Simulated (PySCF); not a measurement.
# Yb(SH)3: forces at shaken geometries

How stiff is Yb(SH)3? Its atoms are displaced at random by several amounts. The species was built from a template and needn't be a known compound.

Method: PBE0, Yb lcecp-1-SVP with ECP59, S def2-SVP, H def2-SVP; scalar-relativistic core potentials, no spin–orbit coupling; program: PySCF 2.14.0.

3 further runs of the same task are left out: 1 for a known fault of the program, 2 that didn't finish.

### 1 The system as given

7 atoms, charge 0, spin multiplicity 1.

Bond lengths: Yb1–S2 2.532 Å, Yb1–S4 2.532 Å, Yb1–S6 2.532 Å, S2–H3 1.356 Å, S4–H5 1.356 Å, S6–H7 1.356 Å. Angles: S2–Yb1–S4 120.0°, S2–Yb1–S6 120.0°, S4–Yb1–S6 120.0°, Yb1–S2–H3 93.8°, Yb1–S4–H5 93.8°, Yb1–S6–H7 93.8°.

As a file:

```xyz
7
H3S3Yb
Yb    0.0000    0.0000    0.8608
S     2.4950    0.4331    0.8714
H     2.8138   -0.8838    0.9147
S    -1.6225    1.9442    0.8714
H    -0.6415    2.8787    0.9147
S    -0.8725   -2.3773    0.8714
H    -2.1723   -1.9949    0.9147
```

Formal oxidation states: Yb +3. Each metal's 13 4f electrons lie in its core potential, so multiplicities, spins and levels count the valence alone. An earlier session relaxed this geometry at PBE0, Yb lcecp-1-SVP with ECP59, S def2-SVP, H def2-SVP (singlet, point group C3).

Its energy there is -1235.145018 Eh.

### 2 Atoms moved at random, σ = 0.1 Å

run.py (the lines that set the calculation)

```python
mol = gto.M(atom='''
Yb    -0.07970     0.10605     0.69529
S      2.50329     0.36161     0.91780
H      2.75111    -0.94371     0.83400
S     -1.47713     1.87514     1.04229
H     -0.55912     3.02312     0.91953
S     -0.86385    -2.32652     0.90833
H     -2.27459    -2.09569     0.90185''',
    basis={'Yb': 'lcecp-1-SVP', 'S': 'def2-SVP', 'H': 'def2-SVP'},
    ecp={'Yb': 'lcecp-1-SVP'},
    charge=0, spin=0)
mf = dft.RKS(mol, xc='PBE0')
mf.grids.atom_grid = (50, 194)  # f atoms: unpruned, at least (60, 302)
mf = mf.density_fit()  # fitting sets: Yb AutoAux, S def2-universal-JKFIT, H def2-universal-JKFIT
mf.conv_tol = 1e-08; mf.max_cycle = 55
mf.kernel(dm0)  # dm0: the density of the relaxed state
```

Launch:

```sh
> OMP_NUM_THREADS=2 python run.py
```

The log of the run:

```text
init E= -1235.08403015784
  HOMO = -0.293406606386084  LUMO = -0.113138228397794  gap/eV = 4.90535
cycle= 1 E= -1235.11523797621  delta_E= -0.0312  |g|= 0.0776  |ddm|= 0.612
  HOMO = -0.258669237880683  LUMO = -0.077775647120184  gap/eV = 4.92237
cycle= 2 E= -1235.11637972876  delta_E= -0.00114  |g|= 0.0636  |ddm|= 0.222
  HOMO = -0.264626794990209  LUMO = -0.0867103447359057  gap/eV = 4.84135
cycle= 3 E= -1235.11771493097  delta_E= -0.00134  |g|= 0.0168  |ddm|= 0.11
  HOMO = -0.265233540650458  LUMO = -0.0854760668274288  gap/eV = 4.89145
cycle= 4 E= -1235.11780947914  delta_E= -9.45e-05  |g|= 0.00421  |ddm|= 0.0304
  HOMO = -0.265012558273325  LUMO = -0.0858897787576645  gap/eV = 4.87418
cycle= 5 E= -1235.11781643979  delta_E= -6.96e-06  |g|= 0.00169  |ddm|= 0.00929
  HOMO = -0.265176130746723  LUMO = -0.0857871743829222  gap/eV = 4.88142
cycle= 6 E= -1235.1178174359  delta_E= -9.96e-07  |g|= 0.000375  |ddm|= 0.00294
  HOMO = -0.265124982362853  LUMO = -0.0858014396719042  gap/eV = 4.87964
cycle= 7 E= -1235.11781748779  delta_E= -5.19e-08  |g|= 9.71e-05  |ddm|= 0.000698
  HOMO = -0.265130842052081  LUMO = -0.0857977967421739  gap/eV = 4.87990
cycle= 8 E= -1235.11781749132  delta_E= -3.52e-09  |g|= 1.85e-05  |ddm|= 0.000163
  HOMO = -0.265129382448809  LUMO = -0.0857975430252971  gap/eV = 4.87987
Extra cycle  E= -1235.1178174914  delta_E= -8.09e-11  |g|= 1.51e-05  |ddm|= 4.55e-05
converged SCF energy = -1235.1178174914
```

Run time: 4.1 s. Hardware: 2 threads of Arm Neoverse V1, shared host.

Result: E = -1235.117817 Eh (+0.740 eV from the relaxed state), HOMO -7.21 eV, LUMO -2.33 eV, Mulliken charge on Yb1 +0.75 e, largest force component 4.978 eV/Å. 

| atom | Fx | Fy | Fz (eV/Å) |
| --- | --- | --- | --- |
| Yb1 | 3.245 | -3.479 | -0.480 |
| S2 | -0.686 | 0.721 | -0.050 |
| H3 | 0.059 | -0.630 | -0.038 |
| S4 | -1.165 | 4.978 | 0.391 |
| H5 | -1.395 | -1.874 | 0.217 |
| S6 | -1.673 | 0.532 | -0.057 |
| H7 | 1.615 | -0.248 | 0.018 |

### 3 Atoms moved at random, σ = 0.03 Å

run.py (the lines that set the calculation)

```python
mol = gto.M(atom='''
Yb    -0.01556    -0.00430     0.85614
S      2.47654     0.41765     0.85545
H      2.84635    -0.86657     0.91327
S     -1.59960     1.93038     0.82952
H     -0.61897     2.85876     0.93181
S     -0.93420    -2.35053     0.88707
H     -2.15456    -1.98539     0.94582''',
    basis={'Yb': 'lcecp-1-SVP', 'S': 'def2-SVP', 'H': 'def2-SVP'},
    ecp={'Yb': 'lcecp-1-SVP'},
    charge=0, spin=0)
mf = dft.RKS(mol, xc='PBE0')
mf.grids.atom_grid = (50, 194)  # f atoms: unpruned, at least (60, 302)
mf = mf.density_fit()  # fitting sets: Yb AutoAux, S def2-universal-JKFIT, H def2-universal-JKFIT
mf.conv_tol = 1e-08; mf.max_cycle = 55
mf.kernel(dm0)  # dm0: the density of the relaxed state
```

Launch:

```sh
> OMP_NUM_THREADS=2 python run.py
```

The log of the run:

```text
init E= -1235.18081453062
  HOMO = -0.265085543512792  LUMO = -0.0778622214423237  gap/eV = 5.09461
cycle= 1 E= -1235.1406897482  delta_E= 0.0401  |g|= 0.0328  |ddm|= 0.134
  HOMO = -0.277068008883741  LUMO = -0.0875310358468333  gap/eV = 5.15756
cycle= 2 E= -1235.14080603494  delta_E= -0.000116  |g|= 0.0293  |ddm|= 0.0796
  HOMO = -0.277658128665803  LUMO = -0.0882596498619108  gap/eV = 5.15380
cycle= 3 E= -1235.14109076929  delta_E= -0.000285  |g|= 0.00432  |ddm|= 0.0408
  HOMO = -0.277420551163751  LUMO = -0.0875721922290289  gap/eV = 5.16604
cycle= 4 E= -1235.14109676751  delta_E= -6e-06  |g|= 0.00148  |ddm|= 0.00857
  HOMO = -0.277332672048315  LUMO = -0.0876969131142999  gap/eV = 5.16025
cycle= 5 E= -1235.14109755384  delta_E= -7.86e-07  |g|= 0.000504  |ddm|= 0.0029
  HOMO = -0.277369188901083  LUMO = -0.0876633726547738  gap/eV = 5.16216
cycle= 6 E= -1235.14109764275  delta_E= -8.89e-08  |g|= 0.000106  |ddm|= 0.000878
  HOMO = -0.277366184410271  LUMO = -0.087671243994567  gap/eV = 5.16186
cycle= 7 E= -1235.14109764694  delta_E= -4.19e-09  |g|= 3.53e-05  |ddm|= 0.000216
  HOMO = -0.277366330580912  LUMO = -0.0876668181481186  gap/eV = 5.16199
Extra cycle  E= -1235.14109764701  delta_E= -6.55e-11  |g|= 3.41e-05  |ddm|= 9.63e-05
converged SCF energy = -1235.14109764701
```

Wall time 4 s (2 threads of Arm Neoverse V1, shared host).

Result: E = -1235.141098 Eh (+0.107 eV from the relaxed state), HOMO -7.55 eV, LUMO -2.39 eV, Mulliken charge on Yb1 +0.80 e, largest force component 2.453 eV/Å. 

| atom | Fx | Fy | Fz (eV/Å) |
| --- | --- | --- | --- |
| Yb1 | 0.200 | -0.167 | -0.008 |
| S2 | -0.037 | 0.470 | -0.015 |
| H3 | 0.102 | -0.441 | 0.019 |
| S4 | -0.223 | 0.248 | 0.011 |
| H5 | 0.018 | 0.022 | -0.009 |
| S6 | 2.394 | -0.844 | -0.110 |
| H7 | -2.453 | 0.712 | 0.112 |

### 4 Atoms moved at random, σ = 0.03 Å

run.py (the lines that set the calculation)

```python
mol = gto.M(atom='''
Yb     0.03442     0.01291     0.87783
S      2.47858     0.45365     0.86305
H      2.83295    -0.85400     0.89628
S     -1.60580     1.90039     0.85565
H     -0.62374     2.85713     0.96292
S     -0.95046    -2.40203     0.86964
H     -2.16594    -1.96805     0.89371''',
    basis={'Yb': 'lcecp-1-SVP', 'S': 'def2-SVP', 'H': 'def2-SVP'},
    ecp={'Yb': 'lcecp-1-SVP'},
    charge=0, spin=0)
mf = dft.RKS(mol, xc='PBE0')
mf.grids.atom_grid = (50, 194)  # f atoms: unpruned, at least (60, 302)
mf = mf.density_fit()  # fitting sets: Yb AutoAux, S def2-universal-JKFIT, H def2-universal-JKFIT
mf.conv_tol = 1e-08; mf.max_cycle = 55
mf.kernel(dm0)  # dm0: the density of the relaxed state
```

Launch:

```sh
> OMP_NUM_THREADS=2 python run.py
```

The log of the run:

```text
init E= -1235.15514399021
  HOMO = -0.27219603446545  LUMO = -0.0872868262749726  gap/eV = 5.03164
cycle= 1 E= -1235.14047842018  delta_E= 0.0147  |g|= 0.0294  |ddm|= 0.166
  HOMO = -0.267468669573404  LUMO = -0.088760724569692  gap/eV = 4.86289
cycle= 2 E= -1235.14053258332  delta_E= -5.42e-05  |g|= 0.0292  |ddm|= 0.0811
  HOMO = -0.271112079083801  LUMO = -0.0893237682301695  gap/eV = 4.94671
cycle= 3 E= -1235.1408142889  delta_E= -0.000282  |g|= 0.00301  |ddm|= 0.0407
  HOMO = -0.270734005352788  LUMO = -0.0890778071319822  gap/eV = 4.94312
cycle= 4 E= -1235.14081696764  delta_E= -2.68e-06  |g|= 0.00119  |ddm|= 0.00596
  HOMO = -0.27085671584849  LUMO = -0.0892003490978226  gap/eV = 4.94312
cycle= 5 E= -1235.14081745718  delta_E= -4.9e-07  |g|= 0.000508  |ddm|= 0.00252
  HOMO = -0.270897967842549  LUMO = -0.0891447794600104  gap/eV = 4.94576
cycle= 6 E= -1235.14081754947  delta_E= -9.23e-08  |g|= 0.000124  |ddm|= 0.000947
  HOMO = -0.270877444866113  LUMO = -0.0891562643468156  gap/eV = 4.94489
cycle= 7 E= -1235.14081755582  delta_E= -6.36e-09  |g|= 2.27e-05  |ddm|= 0.00024
  HOMO = -0.270879933455141  LUMO = -0.089153435016307  gap/eV = 4.94503
Extra cycle  E= -1235.14081755588  delta_E= -5.71e-11  |g|= 2.21e-05  |ddm|= 6.56e-05
converged SCF energy = -1235.14081755588
```

It took 4 s on 2 threads of Arm Neoverse V1, shared host.

Result: E = -1235.140818 Eh (+0.114 eV from the relaxed state), HOMO -7.37 eV, LUMO -2.43 eV, Mulliken charge on Yb1 +0.80 e, largest force component 2.152 eV/Å. 

| atom | Fx | Fy | Fz (eV/Å) |
| --- | --- | --- | --- |
| Yb1 | -0.679 | -1.008 | -0.008 |
| S2 | 0.558 | 0.123 | 0.005 |
| H3 | -0.016 | 0.001 | -0.001 |
| S4 | 0.214 | 0.601 | 0.052 |
| H5 | -0.358 | -0.314 | -0.050 |
| S6 | 2.152 | -0.043 | -0.033 |
| H7 | -1.871 | 0.641 | 0.036 |

### 5 Results

| σ (Å) | energy rise (eV) | harmonic estimate −½ F·u (eV) | largest force component (eV/Å) |
| --- | --- | --- | --- |
| 0.1 | 0.740 | 0.766 | 4.98 |
| 0.03 | 0.107 | 0.114 | 2.45 |
| 0.03 | 0.114 | 0.116 | 2.15 |

Every displacement raises the energy. For a harmonic well the rise equals −½ F·u; the two differ by at most 7 % here (a move with σ = 0.03 Å), from anharmonicity, the grid and the small forces left at the relaxed point. The bases are small and lack diffuse functions. Spin–orbit coupling is left out.
